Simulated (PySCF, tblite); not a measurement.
# C₄H₉FGeSe: geometry, infrared bands and NMR shifts

Aim: predict the infrared bands and NMR shifts of C₄H₉FGeSe (`C[C@@H]1[GeH2][C@@](C)(F)[Se]1`).

Programs: tblite 0.8.0 and PySCF 2.14.0, with density-fitted response routines of our own. Each step states its level of theory. These are calculated values for one molecule in the gas phase, unless marked as measured. Atoms count from 0, in the outputs and in this text.

### Step 1. The starting structure

16 atoms, charge 0, multiplicity 1; geometry from: force field or distance geometry start.

Bonds of the start (Å): C0–C1 1.49, C1–Ge2 1.95, Ge2–C3 1.94, C3–C4 1.51, C3–F5 1.39, C3–Se6 1.95, Se6–C1 1.95, C0–H7 1.12, C0–H8 1.11, C0–H9 1.09, C1–H10 1.10, Ge2–H11 1.56, Ge2–H12 1.54, C4–H13 1.11, C4–H14 1.12, C4–H15 1.11.

### Step 2. Geometry optimisation with GFN2-xTB

What the job is given:

```
{"job": {"kind": "relax", "xc": "GFN2-xTB", "basis": "xTB"}, "charge": 0, "multiplicity": 1}
C     -1.712100     1.047900     0.028000
C     -1.434700    -0.369900    -0.339600
Ge    -0.104800    -1.311700     0.724500
C      1.257100    -0.621300    -0.468300
C      1.880200     0.686500    -0.033400
F      2.170900    -1.627500    -0.736200
Se    -0.144000    -0.425000    -1.804300
H     -1.676800     1.675000    -0.894800
H     -2.750800     1.139900     0.422700
H     -1.031500     1.501700     0.749500
H     -2.351700    -0.956800    -0.486900
H     -0.292800    -2.844900     0.542400
H     -0.006200    -0.919100     2.212600
H      1.227800     1.545500    -0.301500
H      2.794800     0.809400    -0.665800
H      2.167000     0.679200     1.039500
```

The run is started by

```console
> OMP_NUM_THREADS=1 python probes_run.py task.json out
```

The driver reads the jobs from task.json and runs them one after another.

Log:

```text
step      E/eV     max force
  0    -623.82039    2.403
  1    -624.04188    1.377
  2    -624.15760    0.585
  3    -624.19001    0.396
  4    -624.21358    0.334
  5    -624.22733    0.329
  6    -624.24076    0.250
  7    -624.25198    0.225
  8    -624.26012    0.211
  9    -624.26590    0.185
 10    -624.27052    0.165
 11    -624.27419    0.146
 12    -624.27739    0.149
 13    -624.28057    0.151
 14    -624.28437    0.191
 15    -624.28903    0.196
 16    -624.29385    0.171
 17    -624.29798    0.167
 18    -624.30163    0.165
 19    -624.30545    0.175
 20    -624.30925    0.189
 21    -624.31296    0.144
 22    -624.31709    0.186
 23    -624.32220    0.206
 24    -624.32909    0.237
 25    -624.33734    0.245
 26    -624.34484    0.189
 27    -624.34953    0.142
 28    -624.35247    0.174
 29    -624.35513    0.141
 30    -624.35752    0.112
 31    -624.35968    0.159
 32    -624.36160    0.188
 33    -624.36390    0.194
 34    -624.36649    0.119
 35    -624.36953    0.117
 36    -624.37151    0.151
 37    -624.37527    0.154
 38    -624.37841    0.104
 39    -624.38105    0.109
 40    -624.38317    0.128
 41    -624.38539    0.144
 42    -624.38766    0.159
 43    -624.38994    0.105
 44    -624.39271    0.120
 45    -624.39447    0.149
 46    -624.39757    0.140
 47    -624.39983    0.102
 48    -624.40129    0.091
 49    -624.40209    0.083
 50    -624.40276    0.066
 51    -624.40347    0.052
 52    -624.40420    0.052
 53    -624.40486    0.057
 54    -624.40539    0.059
 55    -624.40579    0.047
 56    -624.40620    0.056
 57    -624.40672    0.057
 58    -624.40740    0.058
 59    -624.40787    0.049
 60    -624.40824    0.044
 61    -624.40853    0.053
 62    -624.40878    0.043
 63    -624.40896    0.030
 64    -624.40909    0.026
 65    -624.40920    0.027
 66    -624.40931    0.026
 67    -624.40941    0.023
 68    -624.40950    0.023
 69    -624.40961    0.023
 70    -624.40975    0.031
 71    -624.40987    0.024
 72    -624.40996    0.023
 73    -624.41003    0.023
 74    -624.41012    0.031
 75    -624.41028    0.044
 76    -624.41049    0.044
 77    -624.41069    0.030
 78    -624.41081    0.026
 79    -624.41088    0.025
 80    -624.41098    0.033
 81    -624.41115    0.038
 82    -624.41134    0.032
 83    -624.41154    0.032
 84    -624.41173    0.040
 85    -624.41197    0.040
 86    -624.41227    0.044
 87    -624.41251    0.031
 88    -624.41264    0.031
 89    -624.41273    0.030
 90    -624.41284    0.026
 91    -624.41297    0.030
 92    -624.41308    0.019
 93    -624.41313    0.015
 94    -624.41315    0.012
 95    -624.41318    0.015
 96    -624.41322    0.023
 97    -624.41328    0.025
 98    -624.41334    0.020
 99    -624.41340    0.017
100    -624.41346    0.019
101    -624.41354    0.028
102    -624.41363    0.035
103    -624.41373    0.027
104    -624.41379    0.017
105    -624.41383    0.015
106    -624.41387    0.017
107    -624.41392    0.018
108    -624.41397    0.016
109    -624.41400    0.012
110    -624.41401    0.009
```

Along the way: (not every step is listed)

| step | energy from step 0 (eV) | largest force (eV/Å) |
| --- | --- | --- |
| 0 | 0.0000 | 2.4027 |
| 1 | -0.2215 | 1.3771 |
| 2 | -0.3372 | 0.5854 |
| 3 | -0.3696 | 0.3962 |
| 4 | -0.3932 | 0.3339 |
| 5 | -0.4069 | 0.3292 |
| 6 | -0.4204 | 0.2502 |
| 7 | -0.4316 | 0.2247 |
| 8 | -0.4397 | 0.2111 |
| 17 | -0.4776 | 0.1673 |
| 26 | -0.5245 | 0.1891 |
| 35 | -0.5491 | 0.1165 |
| 44 | -0.5723 | 0.1200 |
| 53 | -0.5845 | 0.0567 |
| 62 | -0.5884 | 0.0429 |
| 71 | -0.5895 | 0.0236 |
| 80 | -0.5906 | 0.0328 |
| 89 | -0.5923 | 0.0303 |
| 98 | -0.5929 | 0.0197 |
| 105 | -0.5934 | 0.0152 |
| 106 | -0.5935 | 0.0173 |
| 107 | -0.5935 | 0.0185 |
| 108 | -0.5936 | 0.0161 |
| 109 | -0.5936 | 0.0124 |
| 110 | -0.5936 | 0.0090 |

Distances of close pairs at the start and the end, largest changes first:

| bond | before (Å) | after (Å) | change (Å) |
| --- | --- | --- | --- |
| Ge2–Se6 | 2.680 | 2.915 | +0.235 |
| Ge2–C3 | 1.938 | 2.011 | +0.074 |
| C3–Se6 | 1.946 | 2.017 | +0.071 |
| C1–Ge2 | 1.946 | 2.004 | +0.057 |
| C1–Se6 | 1.953 | 2.010 | +0.057 |
| Ge2–H11 | 1.555 | 1.505 | -0.050 |
| C4–H14 | 1.119 | 1.090 | -0.029 |
| Ge2–H12 | 1.542 | 1.515 | -0.027 |

The next job starts from the end point, and lists it.

### Step 3. Vibrational analysis with GFN2-xTB

What the job is given:

```
{"job": {"kind": "ir", "xc": "GFN2-xTB", "basis": "xTB"}, "charge": 0, "multiplicity": 1}
C     -2.075962     0.997986    -0.029312
C     -1.437746    -0.299202    -0.484627
Ge    -0.184347    -1.155287     0.823425
C      1.297177    -0.574551    -0.406798
C      2.246883     0.522926    -0.002082
F      2.022052    -1.666567    -0.844645
Se     0.006447    -0.020442    -1.854749
H     -2.558290     1.509308    -0.861398
H     -2.827761     0.788390     0.731795
H     -1.331201     1.668052     0.399218
H     -2.185871    -0.963790    -0.918987
H     -0.250340    -2.654798     0.933239
H     -0.168515    -0.517698     2.197405
H      1.679820     1.381474     0.352913
H      2.865695     0.827859    -0.845994
H      2.894359     0.165287     0.799188
```

Log:

```text
mode    cm-1     km/mol
  1      28.8      0.39
  2     154.4      1.51
  3     188.4      0.11
  4     199.7      0.01
  5     201.2      0.11
  6     216.4      3.49
  7     234.3      2.61
  8     237.2      2.79
  9     277.8      3.42
 10     287.9      5.04
 11     427.1     44.61
 12     483.1      6.88
 13     520.0     11.32
 14     527.9      8.52
 15     561.4     98.40
 16     586.2     19.63
 17     604.4     53.72
 18     769.8    207.19
 19     895.9     73.26
 20     979.9      7.48
 21    1003.0      6.22
 22    1050.6     38.91
 23    1060.7      6.44
 24    1086.1     60.76
 25    1091.1      5.36
 26    1120.5     20.31
 27    1246.8     10.10
 28    1389.4     11.52
 29    1404.3      7.39
 30    1457.8      1.49
 31    1469.5      7.86
 32    1477.6      3.96
 33    1487.1      4.66
 34    1869.1    356.88
 35    1990.1    427.69
 36    2942.0     21.31
 37    2996.0     19.53
 38    2996.5     29.34
 39    3003.4     22.81
 40    3007.1     10.54
 41    3014.3     14.03
 42    3020.6     17.44
```

The strongest bands and the atoms that carry them (share of the mass-weighted mode):

| cm⁻¹ | km/mol | atoms |
| --- | --- | --- |
| 427 | 44.6 | H11 32 %, H12 30 %, Ge2 11 % |
| 561 | 98.4 | H12 56 %, C1 16 %, H11 15 % |
| 604 | 53.7 | C3 48 %, C1 12 % |
| 770 | 207.2 | H11 49 %, H12 48 % |
| 896 | 73.3 | F5 32 %, C3 28 %, H13 20 %, C4 10 % |
| 1086 | 60.8 | C3 48 %, H13 19 %, C4 17 % |
| 1869 | 356.9 | H12 79 %, H11 20 % |
| 1990 | 427.7 | H11 79 %, H12 19 % |

### Step 4. NMR shieldings: PBE0/pcSseg-1

Settings changed since step 3:

```diff
@@ -1,2 +1,2 @@
-{"job": {"kind": "ir", "xc": "GFN2-xTB", "basis": "xTB"}, "charge": 0, "multiplicity": 1}
+{"job": {"kind": "nmr", "xc": "PBE0", "basis": "pcSseg-1"}, "charge": 0, "multiplicity": 1}
 C     -2.075962     0.997986    -0.029312
```

Level: GIAO PBE0/pcSseg-1 NMR shielding, non-relativistic, gas phase.

Log:

```text
coarse grid: 63016 points
cycle   1  E = -4734.7763648862  dE = -1.052e+00  |g| = 1.177e+00  |ddm| = 3.833e+00
cycle   2  E = -4734.7152083247  dE =  6.116e-02  |g| = 1.188e+00  |ddm| = 1.172e+00
cycle   3  E = -4734.8720262472  dE = -1.568e-01  |g| = 2.433e-01  |ddm| = 8.306e-01
cycle   4  E = -4734.8807768015  dE = -8.751e-03  |g| = 8.396e-02  |ddm| = 2.033e-01
cycle   5  E = -4734.8819849959  dE = -1.208e-03  |g| = 1.759e-02  |ddm| = 7.241e-02
cycle   6  E = -4734.8820442234  dE = -5.923e-05  |g| = 4.755e-03  |ddm| = 1.963e-02
cycle   7  E = -4734.8820492513  dE = -5.028e-06  |g| = 1.528e-03  |ddm| = 5.856e-03
final grid: 130896 points
cycle   8  E = -4734.8820461253  dE =  4.192e-07  |g| = 2.121e-03  |ddm| = 3.526e-03
cycle   9  E = -4734.8820446990  dE =  1.426e-06  |g| = 3.251e-03  |ddm| = 5.096e-03
cycle  10  E = -4734.8820469879  dE = -2.289e-06  |g| = 2.617e-04  |ddm| = 3.286e-03
cycle  11  E = -4734.8820470026  dE = -1.477e-08  |g| = 4.327e-05  |ddm| = 2.443e-04
cycle  12  E = -4734.8820470029  dE = -2.965e-10  |g| = 6.956e-06  |ddm| = 3.438e-05
converged SCF energy = -4734.8820470029

GIAO shielding tensors (ppm)
atom      isotropic    diamagn.    paramagn.     s11        s22        s33       span
  0 C      159.581     245.415     -85.834    141.863    154.220    182.661     40.797
  1 C      158.315     249.919     -91.603    139.768    153.869    181.308     41.540
  2 Ge    1367.195    2755.289   -1388.094   1221.100   1359.032   1521.455    300.355
  3 C       66.178     247.698    -181.520     31.251     63.150    104.134     72.883
  4 C      150.345     246.428     -96.083    126.511    144.692    179.830     53.319
  5 F      310.517     475.115    -164.599    281.339    288.196    362.015     80.675
  6 Se    1050.244    3000.088   -1949.844    527.507    823.870   1799.354   1271.847
  7 H       29.806      28.515       1.291     25.145     27.244     37.028     11.883
  8 H       30.002      28.380       1.621     24.894     26.967     38.144     13.250
  9 H       29.812      29.282       0.530     25.868     29.443     34.126      8.258
 10 H       28.386      31.346      -2.960     22.833     27.579     34.745     11.911
 11 H       26.255      29.100      -2.845     20.916     21.147     36.701     15.785
 12 H       26.507      28.899      -2.392     21.003     21.484     37.035     16.031
 13 H       29.510      29.242       0.268     25.763     29.295     33.473      7.710
 14 H       29.247      28.244       1.003     25.704     27.193     34.843      9.138
 15 H       29.610      28.368       1.243     25.564     26.891     36.376     10.811
```

Run time: 51 s. Hardware: 1 thread of Arm Neoverse V1, shared host; peak memory 0.88 GiB.

Shifts follow as δ = σ(reference) − σ, with reference shieldings (ppm) from runs at the same level and on the same kind of geometry: 1H TMS 31.72, 13C TMS 186.9, 19F CFCl3 170.9, 77Se Me2Se 1758, 73Ge GeMe4 1331. The references are single molecules in the gas phase, so shifts against H2O, NH3, PH3, H3PO4 or CFCl3 are not on the usual liquid scales and can be off by tens of ppm. Atoms listed in one row are averaged.

| atoms | environment | σ (ppm) | δ (ppm) |
| --- | --- | --- | --- |
| C3 | fully substituted sp3 carbon bonded to F and Ge and Se | 66.2 | 120.7 |
| C4 | methyl carbon | 150.3 | 36.6 |
| C1 | sp3 CH bonded to Ge and Se | 158.3 | 28.6 |
| C0 | methyl carbon | 159.6 | 27.3 |
| H11 | hydrogen on a germanium bonded to 2 C, in a 4-membered ring | 26.25 | 5.46 |
| H12 | hydrogen on a germanium bonded to 2 C, in a 4-membered ring | 26.51 | 5.21 |
| H10 | hydrogen on an sp3 CH bonded to Ge and Se | 28.39 | 3.33 |
| H13, H14, H15 | hydrogen on a methyl carbon | 29.46 | 2.26 |
| H7, H8, H9 | hydrogen on a methyl carbon | 29.87 | 1.84 |
| Ge2 | germanium bonded to 2 C, 2 H, in a 4-membered ring | 1367 | -36 |
| F5 | fluorine on an sp3 carbon | 310.5 | -139.6 |
| Se6 | selenium bonded to 2 C, in a 4-membered ring | 1050 | 708 |

Charges from the same density, by scheme (e):

| atoms | Mulliken | IAO | Hirshfeld | ESP fit |
| --- | --- | --- | --- | --- |
| C0 | -0.16 | -0.41 | -0.13 | -0.42 |
| C1 | -0.60 | -0.42 | -0.11 | 0.10 |
| Ge2 | 0.55 | 0.60 | 0.33 | 0.05 |
| C3 | -0.22 | 0.01 | 0.01 | 0.41 |
| C4 | -0.15 | -0.43 | -0.14 | -0.53 |
| F5 | -0.30 | -0.31 | -0.12 | -0.26 |
| Se6 | -0.02 | 0.07 | 0.01 | -0.23 |

Mayer bond orders: C0–C1 0.97, C1–Ge2 0.86, Ge2–C3 0.79, C3–C4 0.98, C3–F5 0.83, C3–Se6 0.97, Se6–C1 0.99.

Ring of atoms C1, Ge2, C3, Se6: NICS(0) -4.6, NICS(1) -0.8, NICS(1)zz 7.2 ppm (means of both faces).

### Step 5. Outcome

```
                                                              quantity                             value
                             strongest single infrared mode (GFN2-xTB)             1990 cm⁻¹, 428 km/mol
                                          zero-point energy (GFN2-xTB)                     70.9 kcal/mol
                                13C shifts against TMS (PBE0/pcSseg-1)       120.7, 36.6, 28.6, 27.3 ppm
1H shifts against TMS (PBE0/pcSseg-1, means over atoms taken as alike)  5.46, 5.21, 3.33, 2.26, 1.84 ppm
                             73Ge shifts against GeMe4 (PBE0/pcSseg-1)                           -36 ppm
                              19F shifts against CFCl3 (PBE0/pcSseg-1)                        -139.6 ppm
                             77Se shifts against Me2Se (PBE0/pcSseg-1)                           708 ppm
```

In words: The optimisation took 110 steps and gained 0.594 eV; among the close pairs (by a distance rule), Ge2–Se6 changed most, from 2.680 to 2.915 Å. All 42 modes are real, so the xTB geometry is a minimum. The strongest single mode, at 1990 cm⁻¹, moves mainly H11. Unscaled tight-binding wavenumbers are off by several per cent, some by more. Its intensities can rank the bands wrongly. C3 (fully substituted sp3 carbon bonded to F and Ge and Se) lies farthest downfield among carbon, at 120.7 ppm; deshielded by the electronegative neighbour. At PBE0/pcSseg-1: Shielding is most anisotropic at Se6 (span 1272 ppm, paramagnetic term -1950 ppm). Spin-orbit coupling is left out, which matters for shieldings and couplings at and beside the heavy atoms.
